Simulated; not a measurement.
# InSb (h-MgO (five-fold) type): maximally localised Wannier functions, part 3 of 4

Aim: build maximally localised Wannier functions for InSb (h-MgO (five-fold) type) from several sets of trial orbitals, and check spreads and centres, and how well the models interpolate the bands. The runs, in order: PBE, anion s p, 6×6×2; PBE, all s p, disentangled, 6×6×4; PBE, cation s and anion p, disentangled, 6×6×4; r2SCAN, all s p, disentangled, 6×6×4 (level, trial orbitals, Wannier mesh).

Plane waves, PAW; no spin-orbit coupling unless a run is so named. Earlier steps stand in the parts before.

## (4) PBE, cation s and anion p, disentangled, 6×6×4

The input, input.yaml:

```yaml
crystal:
  lattice:
    - [5.0295613216, 0.0, 0.0]
    - [-2.5147806608, 4.3557278744, 0.0]
    - [0.0, 0.0, 6.2057926258]
  atoms:
    - { symbol: In, position: [0.3333333333, 0.6666666667, 0.25] }
    - { symbol: In, position: [0.6666666667, 0.3333333333, 0.75] }
    - { symbol: Sb, position: [0.6666666667, 0.3333333333, 0.25] }
    - { symbol: Sb, position: [0.3333333333, 0.6666666667, 0.75] }
kpoints:
  mp_grid: { grid: [6, 6, 4] }
  band_path:
    path:
      - [[0.0, 0.0, 0.0], [0.5, 3.478887855739e-17, 0.0], [0.3333333333333, 0.3333333333333, 0.0], [0.0, 0.0, 0.0], [0.0, 0.0, 0.5], [0.5, 3.478887855739e-17, 0.5], [0.3333333333333, 0.3333333333333, 0.5], [0.0, 0.0, 0.5]]
      - [[0.5, 3.478887855739e-17, 0.5], [0.5, 3.478887855739e-17, 0.0]]
      - [[0.3333333333333, 0.3333333333333, 0.5], [0.3333333333333, 0.3333333333333, 0.0]]
    npoints: 10
hamiltonian:
  xc: pbe
scf:
  occupations: { method: fermi_dirac, width: 0.02 }
  n_extra_bands: 8
output:
  forces: false
  stress: false
  eigenvalues: true
  wannier:
    kmesh: [6, 6, 4]
    projections: [{ species: In, l: s, shell: 5 }, { species: Sb, l: p, shell: 5 }]
    minimise: true
    write_hr: true
    conv_tol: 1.0e-08
    max_iter: 3000
    disentanglement: { window: [-2.11, 19.89], frozen_window: [0.89, 8.69] }
```

On the command line:

```sh
dft run input.yaml --threads 4 --pin off --max-ram 3686MiB --backend cpu --events-out ev --progress --plain --runs-dir out
```

Log:

```text
Warning: RAYON_NUM_THREADS=4 ignored (pool sized by the plan → 4); use --threads N
scf.n_extra_bands = 8 over 28 filled bands (N_el = 56.0): the run solves 36 bands
Engine: dft, aarch64-unknown-linux-gnu
Pseudopotentials: kind: paw
Pseudopotential: In, paw, valence charge 13, recommended cutoff 420 eV (normal), In.paw
Pseudopotential: Sb, paw, valence charge 15, recommended cutoff 420 eV (normal), Sb.paw
Functional definition: PBE
  parameter kappa = 0.804
  parameter beta = 0.06672455060314922
  exchange = pbe_x(kappa = kappa, mu = beta*pi^2/3)
  correlation = pbe_c(beta = beta)
Crystal: 4 atoms, lattice volume = 135.953 Å³
Basis set: ecut = 420 eV, 2703 PW (Γ)
Bands: 36, of which v1, the nominal top of the filled ones, is band 28 counted from 1 (27 counted from 0)
Symmetry: 24 space group operations
Space group: P63/mmc (ITA 194), of the structure as read, at distance tolerance 5.1e-5 Å
k-points: 21 of 144
Non-local potential: In, projectors of the file, l = 0: 2, l = 1: 2, l = 2: 2, l = 3: 2
Non-local potential: Sb, projectors of the file, l = 0: 2, l = 1: 2, l = 2: 2, l = 3: 2
PAW form: soft (Blöchl's): semilocal exchange-correlation on the pseudo side does not see the compensation charge
PAW one-centre angular grid: In, 590 points (default); XC on 64 Gauss nodes
PAW one-centre angular grid: Sb, 590 points (default); XC on 64 Gauss nodes
Initial density: superposition of atomic densities (neutral atoms: chi_scale 0, normalization atom), corrected by the library's trained network
Initial wavefunctions: pseudopotential atomic-orbital guess
Functional: x = pbe(κ = 0.804, μ = 0.2195149727645171), c = pbe(β = 0.06672455060314922)
SCF iter   1: F=—  HF=-24164.346150 eV  |F-HF|=—  |Δ(HF+E_count)|=         —  Δρ=1.49e-3  dr2=5.56e-3  ethr=1.77e-3  ⟨swp⟩=6.8  Hψ=3302  notcnv=0
preconditioner: auto → LDOS  [insulator: Δε(μ)=0.049 eV  Ē_g=13.772 eV  σ=0.020 eV  W_gap=0.52  n_scr=22 (ndim 8)  ℏωp=19.1 eV  f_vac=0.118  D(μ)=4.43/eV (n_scr^D=22)  ε∞_Penn≈2.9  β→1.0]
SCF iter   2: F=—  HF=-24164.341552 eV  |F-HF|=—  |Δ(HF+E_count)|=   4.60e-3  Δρ=1.11e-3  dr2=1.54e-3  ethr=9.92e-6  ⟨swp⟩=2.1  Hψ=1428  notcnv=0  defer=44
SCF iter   3: F=—  HF=-24164.341418 eV  |F-HF|=—  |Δ(HF+E_count)|=   1.34e-4  Δρ=8.07e-4  dr2=7.93e-4  ethr=2.75e-6  ⟨swp⟩=2.0  Hψ=1224  notcnv=0  defer=44
SCF iter   4: F=—  HF=-24164.341108 eV  |F-HF|=—  |Δ(HF+E_count)|=   3.09e-4  Δρ=1.78e-4  dr2=3.20e-5  ethr=1.42e-6  ⟨swp⟩=2.0  Hψ=1067  notcnv=0  defer=44
SCF iter   5: F=—  HF=-24164.341111 eV  |F-HF|=—  |Δ(HF+E_count)|=   2.90e-6  Δρ=5.12e-5  dr2=4.42e-6  ethr=5.72e-8  ⟨swp⟩=2.0  Hψ=1303  notcnv=0  defer=44
SCF iter   6: F=—  HF=-24164.341110 eV  |F-HF|=—  |Δ(HF+E_count)|=   1.62e-6  Δρ=1.84e-5  dr2=3.55e-7  ethr=7.88e-9  ⟨swp⟩=2.0  Hψ=1306  notcnv=0  defer=44
SCF iter   7: F=-24164.341110 eV  HF=-24164.341110 eV  |F-HF|=5.13e-8  |Δ(HF+E_count)|=   1.11e-7  Δρ=6.89e-6  dr2=6.15e-8  ethr=1.79e-10  ⟨swp⟩=7.8  Hψ=2818  notcnv=0
SCF 1 converged in 7 iterations: F = -24164.341110 eV  dr2 = 6.15e-8
NSCF: frozen V_eff on 93 k-points
NSCF: frozen V_eff on 25 k-points
the Wannier pass solved 25 of the 144 points of its mesh, and has the states at the others by symmetry: states obtained by the crystal's operations at points that were solved too leave a residual of 2.74e-13 eV (read by the count's bands and the next), within 5.56e-6 eV
NSCF: frozen V_eff on 25 k-points
the Wannier pass solved 25 of the 144 points of its mesh, and has the states at the others by symmetry: states obtained by the crystal's operations at points that were solved too leave a residual of 2.21e-13 eV (read by the count's bands and the next), within 5.56e-6 eV
NSCF: frozen V_eff on 25 k-points
the Wannier pass solved 25 of the 144 points of its mesh, and has the states at the others by symmetry: states obtained by the crystal's operations at points that were solved too leave a residual of 3.71e-13 eV (read by the count's bands and the next), within 5.56e-6 eV
SCF converged after 7 iterations
Free energy (F): -24164.341110 eV
Harris-Foulkes:  -24164.341110 eV  (|F-HF|=5.13e-8)
Internal energy: -24164.334706 eV  (E = F + TS)
E sigma→0 (E₀):  -24164.337908 eV
Entropy (-TS):   -0.006403 eV (-1.601 meV/atom)
Fermi energy:    7.383816 eV
--- Per-component energies (eV) ---
  E_band       = -519.336622
  E_kinetic    = 898.416148
  E_local      = -6383.909091  (includes V_loc(G=0)·N_el)
  E_nonlocal   = 1458.362708
  E_hartree    = 2746.335714
  E_xc         = -707.042188
  E_vxc        = -390.358694  (∫ρ·V_xc dr)
  E_paw        = -17459.628300  (= ΣΔE_a)
  E_vpaw       = -1594.499569  (= ΣTr[D̂ρ^β])
  E_aug_tail   = 0.000048  (compensation charges beyond the density's cutoff)
  E_ewald      = -4716.869745
  E_smearing   = -0.006403  (= −TS)
  E_closure    = -0.000000  (closes the sum)
  Σ components = -24164.341110   (vs F -24164.341110, Δ=0.00e0)
--- Band table (eV; the first three rows and the last of 21) ---
  k-point 0: bands = ["-21.2570", "-21.2556", "-21.2479", "-21.2479", "-21.2476", "-21.2476", "-21.2442", "-21.2442", "-21.2388", "-21.2388", "-7.2353", "-7.1343", "-7.1343", "-7.1337", "-7.1337", "-7.1127", "-7.0958", "-7.0958", "-7.0570", "-7.0570", "-3.3030", "-0.9770", "3.2407", "4.2068", "5.3488", "5.3488", "6.8514", "7.1577", "7.1577", "7.4305", "9.5884", "9.5884", "11.8007", "11.8007", "12.2778", "13.3437"]
  k-point 1: bands = ["-21.2565", "-21.2555", "-21.2481", "-21.2481", "-21.2481", "-21.2481", "-21.2430", "-21.2430", "-21.2393", "-21.2393", "-7.2144", "-7.1381", "-7.1381", "-7.1370", "-7.1370", "-7.1270", "-7.0865", "-7.0865", "-7.0606", "-7.0606", "-3.0890", "-1.5422", "3.5024", "5.2536", "5.3732", "5.5664", "5.5664", "6.8415", "6.8415", "9.2740", "9.6631", "9.6631", "11.1307", "11.1307", "11.1828", "12.5392"]
  k-point 2: bands = ["-21.2556", "-21.2556", "-21.2483", "-21.2483", "-21.2483", "-21.2483", "-21.2409", "-21.2409", "-21.2409", "-21.2409", "-7.1675", "-7.1675", "-7.1405", "-7.1405", "-7.1405", "-7.1405", "-7.0712", "-7.0712", "-7.0712", "-7.0712", "-2.4576", "-2.4576", "4.1919", "4.1919", "6.1505", "6.1505", "6.1505", "6.1505", "7.6744", "7.6744", "10.1876", "10.1876", "10.1876", "10.1876", "12.2972", "12.2972"]
  k-point 20: bands = ["-21.2552", "-21.2552", "-21.2484", "-21.2484", "-21.2481", "-21.2481", "-21.2415", "-21.2415", "-21.2413", "-21.2413", "-7.1560", "-7.1560", "-7.1453", "-7.1453", "-7.1122", "-7.1122", "-7.0799", "-7.0799", "-7.0777", "-7.0777", "-1.5730", "-1.5730", "1.2969", "1.2969", "4.4269", "4.4269", "7.8853", "7.8853", "9.8549", "9.8549", "10.6060", "10.6060", "11.0654", "11.0654", "12.5867", "12.5867"]
Wannier search: line search 1 of at most 3000: gauge-dependent spread (as the search counts it) 4.1412159 Å², largest recent change 2.1e-1 Å² and fall left 7.3e-4 Å² against conv_tol 1.0e-8 Å², 0 stops escaped
WARN: <dir> 96 periodic images of 88 elements of H(R) lie 4.88e-4 to 1.95e-3 Å beyond their element's nearest image, near the 9.77e-4 Å window within which an element is shared among its images; whether they share it moves the interpolated H(k) by 3.9e-3 eV (Frobenius norm, root mean square over the Brillouin zone); at the model's own mesh points H(k) does not change
```

Run time: 34 s. Hardware: 4 threads of Arm Neoverse N1, shared host; peak memory 0.68 GiB.

The windows are typed on the program's own energy scale, on which the last band filled by count tops at 7.89 eV (the bands overlap, so it is not filled everywhere).

The head of wannier.spreads.toml:

```toml
omega_i_ang2 = 34.2456269064329
omega_d_ang2 = 0.6038847436245539
omega_od_ang2 = 3.535303286404044
omega_total_ang2 = 38.3848149364615
least_projectability = 0.290382021585463
b_vectors_match_mmn = true
n_iter = 43
converged = true
rejected_fitted_steps = 2
dis_converged = true
dis_n_iter = 93
dis_n_moved = 0
dis_level_miss = 0.010430648982784124
```

The functions (centres in Å, on-site energies from the highest level of the last filled band):

| n | x | y | z | spread (Å²) | on-site (eV) | nearest atoms | distance (Å) |
| --- | --- | --- | --- | --- | --- | --- | --- |
| 1 | 0.001 | 2.904 | 1.551 | 5.293 | -2.326 | In1 | 0.00 |
| 2 | 2.515 | 1.452 | 4.654 | 5.293 | -2.326 | In2 | 0.00 |
| 3 | 2.515 | 1.452 | 1.551 | 4.920 | -2.129 | Sb3 | 0.00 |
| 4 | 2.427 | 1.584 | 1.551 | 4.490 | -2.259 | Sb3 | 0.16 |
| 5 | 2.597 | 1.317 | 1.551 | 4.490 | -2.259 | Sb3 | 0.16 |
| 6 | 0.000 | 2.904 | 4.654 | 4.920 | -2.129 | Sb4 | 0.00 |
| 7 | -0.088 | 2.771 | 4.654 | 4.490 | -2.259 | Sb4 | 0.16 |
| 8 | 0.082 | 3.039 | 4.654 | 4.490 | -2.259 | Sb4 | 0.16 |

The largest hoppings ⟨m, 0|H|n, R⟩, one of each Hermitian pair (signs follow the phases of the functions):

| m | n | R | distance (Å) | t (eV) |
| --- | --- | --- | --- | --- |
| 1 | 4 | 0 0 0 | 2.76 | 1.474 |
| 2 | 7 | 1 0 0 | 2.76 | 1.474 |
| 8 | 2 | 0 1 0 | 2.77 | -1.460 |
| 1 | 5 | 0 1 0 | 2.77 | 1.460 |
| 5 | 1 | 1 0 0 | 2.90 | -1.101 |
| 2 | 8 | 0 0 0 | 2.90 | 1.101 |
| 6 | 1 | 0 0 1 | 3.10 | -1.062 |
| 1 | 6 | 0 0 0 | 3.10 | 1.062 |

Interpolated bands at the corners of the path, eV from the highest level of the last filled band:

| point | e1 | e2 | e3 | e4 | e5 | e6 | e7 | e8 |
| --- | --- | --- | --- | --- | --- | --- | --- | --- |
| Γ | -4.64 | -3.68 | -2.54 | -2.54 | -1.03 | -0.73 | -0.73 | -0.45 |
| M | -5.84 | -4.92 | -3.53 | -3.47 | -2.33 | -1.40 | -1.13 | 1.73 |
| K | -5.41 | -5.41 | -4.34 | -2.95 | -2.95 | -2.12 | 1.72 | 1.72 |
| Γ | -4.64 | -3.68 | -2.54 | -2.54 | -1.03 | -0.73 | -0.73 | -0.45 |
| A | -3.69 | -3.69 | -1.73 | -1.73 | -1.73 | -1.73 | -0.21 | -0.21 |
| L | -6.44 | -6.44 | -2.62 | -2.62 | -0.88 | -0.88 | 0.89 | 0.89 |
| H | -6.59 | -6.59 | -3.46 | -3.46 | 0.00 | 0.00 | 2.74 | 2.74 |
| A | -3.69 | -3.69 | -1.73 | -1.73 | -1.73 | -1.73 | -0.21 | -0.21 |
| L | -6.44 | -6.44 | -2.62 | -2.62 | -0.88 | -0.88 | 0.89 | 0.89 |
| M | -5.84 | -4.92 | -3.53 | -3.47 | -2.33 | -1.40 | -1.13 | 1.73 |
| H | -6.59 | -6.59 | -3.46 | -3.46 | 0.00 | 0.00 | 2.74 | 2.74 |
| K | -5.41 | -5.41 | -4.34 | -2.95 | -2.95 | -2.12 | 1.72 | 1.72 |

Along the path each interpolated band stays within 0.03, 0.06, 0.02, 0.10, 0.14, 0.14, 0.46, 0.46 eV of the nearest computed level, from the lowest band up; bands outside the frozen window needn't match, and between the mesh's points a coarse mesh lets the others stray too.

The least projectability is 0.29: some state is hardly reached by the trial orbitals.

(Continued in part 4 of 4.)
